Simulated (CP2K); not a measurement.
**IPEA1-xTB run of C2H6FInS (SMILES CC(F)[S][InH2])**

What is the vertical electron affinity of C2H6FInS at IPEA1-xTB? 

The results are computed with CP2K 2026.2.

1 further run of the same task is left out (set aside as unsound or not needed).

## (1) Starting point

C2H6FInS: 11 atoms, total charge 0, spin state singlet. SMILES: `CC(F)[S][InH2]`. The shape comes from GFN2-xTB, which is rough for such elements, and wasn't checked as a minimum. This is one conformer, not always the lowest.

Bond lengths: C1–C2 1.510 Å, C2–F3 1.412 Å, C2–S4 1.822 Å, S4–In5 2.447 Å, C1–H6 1.089 Å, C1–H7 1.086 Å, C1–H8 1.094 Å, C2–H9 1.094 Å, In5–H10 1.717 Å, In5–H11 1.717 Å. Some angles: C1–C2–F3 108.3°, C1–C2–S4 112.7°, F3–C2–S4 108.6°, C2–S4–In5 87.9°, C1–C2–H9 112.9°, F3–C2–H9 105.8°, S4–C2–H9 108.3°, C2–C1–H6 110.1°, C2–C1–H7 109.2°, C2–C1–H8 109.3°.

## (2) Energy and gradient at IPEA1-xTB

Contents of molecule.xyz:

```xyz
11

C     -0.949830    -0.934410     0.726550
C      0.056590     0.148430     1.032310
F     -0.365720     1.336860     0.398090
S      1.731440    -0.260170     0.442760
In     1.126710     0.750810    -1.702200
H     -1.932640    -0.647410     1.098870
H     -0.635450    -1.858590     1.203160
H     -0.999830    -1.086280    -0.355200
H      0.116780     0.385360     2.098770
H      2.058390     2.036460    -2.355250
H     -0.206450     0.128930    -2.587880
```

Contents of gas.inp:

```
&FORCE_EVAL
    METHOD Quickstep
    &DFT
        CHARGE 0
        MULTIPLICITY 1
        &QS
            METHOD XTB
            EPS_DEFAULT 1.0E-10
            &XTB
                GFN_TYPE TBLITE
                &TBLITE
                    METHOD IPEA1
                &END TBLITE
                CHECK_ATOMIC_CHARGES F
            &END XTB
        &END QS
        &POISSON
            PERIODIC NONE
            POISSON_SOLVER ANALYTIC
        &END POISSON
        &SCF
            SCF_GUESS ATOMIC
            EPS_SCF 1.0E-06
            MAX_SCF 150
            ADDED_MOS 8
            &DIAGONALIZATION
                ALGORITHM STANDARD
            &END DIAGONALIZATION
            &MIXING
                METHOD DIRECT_P_MIXING
                ALPHA 0.4
            &END MIXING
            &SMEAR ON
                METHOD FERMI_DIRAC
                ELECTRONIC_TEMPERATURE [K] 300
            &END SMEAR
        &END SCF
        &PRINT
            &MOMENTS
                PERIODIC F
                REFERENCE COM
                MAX_MOMENT 1
            &END MOMENTS
            &MO ON
                ENERGIES T
                OCCUPATION_NUMBERS T
                NDIGITS 6
                &EACH
                    QS_SCF 0
                &END EACH
                ADD_LAST NUMERIC
            &END MO
            &HIRSHFELD OFF
            &END HIRSHFELD
        &END PRINT
    &END DFT
    &SUBSYS
        &CELL
            ABC [angstrom] 20 19.9 20.7
            PERIODIC NONE
        &END CELL
        &TOPOLOGY
            COORD_FILE_NAME molecule.xyz
            COORD_FILE_FORMAT XYZ
            &CENTER_COORDINATES
            &END CENTER_COORDINATES
        &END TOPOLOGY
    &END SUBSYS
    &PRINT
        &FORCES ON
        &END FORCES
    &END PRINT
&END FORCE_EVAL
&GLOBAL
    PROJECT gas
    RUN_TYPE ENERGY_FORCE
    PRINT_LEVEL MEDIUM
&END GLOBAL
```

On the command line:

```bash
$ OMP_NUM_THREADS=1 cp2k.psmp gas.inp > gas.out
```

What it wrote:

```text
CP2K| version string:                                       CP2K version 2026.2
 CP2K| Input file name                                                   gas.inp

 GLOBAL| Basis set file name                                           BASIS_SET
 GLOBAL| Potential file name                                           POTENTIAL
 GLOBAL| Coordinate file name                                       molecule.xyz
 GLOBAL| Method name                                                        CP2K
 GLOBAL| Project name                                                        gas
 GLOBAL| Run type                                                   ENERGY_FORCE
 GLOBAL| FFT library                                                       FFTW3
 GLOBAL| Diagonalization library                                       ScaLAPACK
 GLOBAL| Global print level                                               MEDIUM
 GLOBAL| Total number of message passing processes                             1
 GLOBAL| Number of threads for this process                                    1
 GLOBAL| CPU model name                                                  UNKNOWN

 CELL| Volume [angstrom^3]:                                          8238.600000
 CELL| Vector a [angstrom]:      20.000     0.000     0.000   |a| =    20.000000
 CELL| Vector b [angstrom]:       0.000    19.900     0.000   |b| =    19.900000
 CELL| Vector c [angstrom]:       0.000     0.000    20.700   |c| =    20.700000
 CELL| Angle (b,c), alpha [degree]:                                    90.000000
 CELL| Angle (a,c), beta  [degree]:                                    90.000000
 CELL| Angle (a,b), gamma [degree]:                                    90.000000
 CELL| Numerically orthorhombic:                                             YES
 CELL| Periodicity                                                          NONE

 GENERATE|  Preliminary Number of Bonds generated:                             0
 GENERATE|  Achieved consistency in connectivity generation.

                  #####   #####        #     #   #     #       #
                 #     # #     #      #    ##### #     #   # #####  ####
                 #     # #           #       #   ###   #       #   #    #
                 #     #  #####     #        #   #  #  #   #   #   ######
                 #   # #       #   #         #   #   # #   #   #   #
                 #    #  #     #  #          #   #  #  # # #   #    #   #
                  #### #  #####  #           #   ###   ##  #   #     ###

                                   IPEA1-xTB
                                 Version 0.0

 xTB| Parameter file                                             xTB1_parameters
 xTB| Basis expansion STO-NG                                                   6
 xTB| Basis expansion STO-NG for Hydrogen                                      4
 xTB| Repulsive pair potential accuracy                               0.1000E-09
 xTB| Repulsive enhancement factor                                      0.000000
 xTB| Halogen interaction potential                                            T
 xTB| Halogen interaction potential cutoff radius                         20.000
 xTB| Nonbonded interactions                                                   F
 xTB| vdW potential type:                                              DFTD3(BJ)
 xTB| D3 Dispersion: Parameter                                         dftd3.dat
 xTB| Huckel constants ks kp kd                        1.850     2.250     2.000
 xTB| Huckel constants ksp k2sh                                  2.080     2.850
 xTB| Mataga-Nishimoto exponent                                            2.000
 xTB| Repulsion potential exponent                                         1.500
 xTB| Coordination number scaling kcn(s) kcn(p) kc     0.006    -0.003    -0.005
 xTB| Electronegativity scaling                                           -0.007
 xTB| Halogen potential scaling kxr kx2                          1.300     0.440
 xTB| SCC mixer:                                                       AUTO
 xTB| tblite accuracy:                                                 1.000E+00
 xTB| tblite SCC mixer damping:                                            0.400
 xTB| tblite SCC mixer iterations:                                           250
 xTB| tblite SCC mixer memory:                                               250
 xTB| tblite SCC mixer solver:                                         GVD
 xTB| tblite SCC mixer omega0:                                         1.000E-02
 xTB| tblite SCC mixer min weight:                                     1.000E+00
 xTB| tblite SCC mixer max weight:                                     1.000E+05
 xTB| tblite SCC mixer weight factor:                                  1.000E-02

 ATOMIC KIND INFORMATION

  1. Atomic kind: C                                     Number of atoms:       2

     Orbital Basis Set                                                 C _STO-9G

       Number of orbital shell sets:                                           3
       Number of orbital shells:                                               3
       Number of primitive Cartesian functions:                               21
       Number of Cartesian basis functions:                                    5
       Number of spherical basis functions:                                    5
       Norm type:                                                              3

     AE Potential information for                                         Carbon
       Gaussian exponent of the core charge distribution:               3.373250
       Electronic configuration (s p d ...):                       2   2   0   0

[... 113 lines left out ...]
 PW_GRID|   Bounds   3             -9       8                Points:          18
 PW_GRID| Volume element (a.u.^3)   9.533         Volume (a.u.^3)     55596.8293
 PW_GRID| Grid span                                                    FULLSPACE

 POISSON| Solver                                                        ANALYTIC
 POISSON| Periodicity                                                       NONE

 Extrapolation method: initial_guess

 Number of electrons:                                                         30
 Number of occupied orbitals:                                                 15
 Number of molecular orbitals:                                                45

 Number of orbital functions:                                                 45
 Number of independent orbital functions:                                     45

 SCF WAVEFUNCTION OPTIMIZATION

  Step     Update method      Time    Convergence         Total energy    Change
  ------------------------------------------------------------------------------
     1 TBLite/Diag 0.40E+00    0.0     0.73436676       -17.7430693532 -1.77E+01
     2 TBLite/Diag 0.40E+00    0.0     0.96072406       -17.8610755230 -1.18E-01
     3 TBLite/Diag 0.40E+00    0.0     0.35034219       -18.8626666827 -1.00E+00
     4 TBLite/Diag 0.40E+00    0.0     0.05996052       -18.8811372059 -1.85E-02
     5 TBLite/Diag 0.40E+00    0.0     0.01108885       -18.8819653980 -8.28E-04
     6 TBLite/Diag 0.40E+00    0.0     0.00237365       -18.8819651671  2.31E-07
     7 TBLite/Diag 0.40E+00    0.0     0.00324645       -18.8819654357 -2.69E-07
     8 TBLite/Diag 0.40E+00    0.0     0.00212668       -18.8819720982 -6.66E-06
     9 TBLite/Diag 0.40E+00    0.0     0.00046577       -18.8819740957 -2.00E-06
    10 TBLite/Diag 0.40E+00    0.0     0.00024805       -18.8819743429 -2.47E-07
    11 TBLite/Diag 0.40E+00    0.0     0.00001597       -18.8819743432 -3.40E-10
    12 TBLite/Diag 0.40E+00    0.0     0.00000455       -18.8819743434 -1.65E-10
    13 TBLite/Diag 0.40E+00    0.0     0.00000179       -18.8819743434 -1.59E-11
    14 TBLite/Diag 0.40E+00    0.0     0.00000017       -18.8819743434 -6.04E-14

  *** SCF run converged in    14 steps ***

  Core Hamiltonian energy:                                    -19.05501457259812
  Repulsive potential energy:                                   0.16113828315081
  Electrostatic energy:                                         0.01593562274768
  Self-consistent dispersion energy:                            0.00000000000000
  Non-self consistent dispersion energy:                       -0.00403367670064
  Correction for halogen bonding:                               0.00000000000000
  Electronic entropic energy:                                  -0.00000000000000
  Fermi energy:                                                -0.28191948714185

  Total energy:                                               -18.88197434340028
  Total energy (extrapolated to T->0):                        -18.88197434340028

 MULLIKEN POPULATION ANALYSIS

  # Atom   Element   Kind        Atomic population                    Net charge
       1     C          1                 4.050827                     -0.050827
       2     C          1                 3.878182                      0.121818
       3     F          2                 7.129443                     -0.129443
[... 7 lines of this table left out ...]
      11     H          5                 1.068396                     -0.068396
 # Total charge                          30.000000                     -0.000000

 TB_DIPOLE| Dipole type                                             non-periodic
 TB_DIPOLE| Ref. Point [Bohr]      20.37544330      19.52939969      18.54083031
 TB_DIPOLE| Moment [a.u.]          -0.44668824      -0.29860427       0.28052893
 TB_DIPOLE| Moment [Debye]         -1.13536814      -0.75897627       0.71303335
 TB_DIPOLE| Derivative [a.u.]       0.00000000       0.00000000       0.00000000

 MO| EIGENVALUES AND OCCUPATION NUMBERS
 MO|
 MO|  Index      Eigenvalue [a.u.]        Eigenvalue [eV]             Occupation
 MO|      1              -1.045291             -28.443819               2.000000
 MO|      2              -0.916422             -24.937108               2.000000
 MO|      3              -0.821062             -22.342241               2.000000
[... 41 lines of this table left out ...]
 MO|     45              46.688186            1270.450156               0.000000
 MO| Sum:                                                              30.000000
 MO| E(Fermi):           -0.281919 a.u.         -7.671419 eV
 MO| Band gap:            0.172498 a.u.          4.693905 eV

 ENERGY| Total FORCE_EVAL ( QS ) energy [hartree]            -18.881974343400277

 FORCES| Atomic forces [hartree/bohr]
 FORCES|   Atom     x               y               z               |f|
 FORCES|      1  5.49182900E-03  6.33769654E-03 -5.06454217E-04   8.40137365E-03
 FORCES|      2 -6.88116786E-03  3.49203871E-03  8.06655693E-03   1.11630706E-02
 FORCES|      3  1.23635633E-02 -1.21144468E-02 -4.86614675E-03   1.79804589E-02
[... 8 lines of this table left out ...]
 FORCES| Sum     5.11743425E-17 -2.68665298E-16 -1.10588622E-16
 FORCES| Total atomic force                                       2.95007964E-16

 MEMORY| Estimated peak process memory [MiB]                                 144

 -------------------------------------------------------------------------------
 ----                             MULTIGRID INFO                            ----
 -------------------------------------------------------------------------------
 total grid count     :          7310              cutoff [a.u.]            1.00

 -------------------------------------------------------------------------------
 -                                                                             -
 -                                T I M I N G                                  -
 -                                                                             -
 -------------------------------------------------------------------------------
 SUBROUTINE                       CALLS  ASD         SELF TIME        TOTAL TIME
                                MAXIMUM       AVERAGE  MAXIMUM  AVERAGE  MAXIMUM
 CP2K                                 1  1.0    0.004    0.004    0.072    0.072
 qs_forces                            1  2.0    0.000    0.000    0.054    0.054
 qs_energies                          1  3.0    0.000    0.000    0.043    0.043
 scf_env_do_scf                       1  4.0    0.000    0.000    0.036    0.036
 scf_env_do_scf_inner_loop           14  5.0    0.002    0.002    0.036    0.036
 qs_scf_new_mos                      14  6.0    0.000    0.000    0.030    0.030
 cp_dbcsr_plus_fm_fm_t               16  7.9    0.000    0.000    0.016    0.016
 calculate_dm_sparse                 15  7.0    0.000    0.000    0.015    0.015
 dbcsr_multiply_generic              16  8.9    0.001    0.001    0.011    0.011
 qs_init_subsys                       1  2.0    0.002    0.002    0.011    0.011
 eigensolver                         15  7.0    0.001    0.001    0.008    0.008
 build_tblite_matrices                2  4.0    0.005    0.005    0.007    0.007
 rebuild_ks_matrix                   15  6.8    0.000    0.000    0.007    0.007
 build_tblite_ks_matrix              15  7.8    0.007    0.007    0.007    0.007
 copy_dbcsr_to_fm                    29  7.4    0.000    0.000    0.006    0.006
 -------------------------------------------------------------------------------

 -------------------------------------------------------------------------------
```

It took 0.48 s on 1 thread of Arm Neoverse N1, shared host; peak memory 0.14 GiB.

(Part 1 of 2 ends here.)
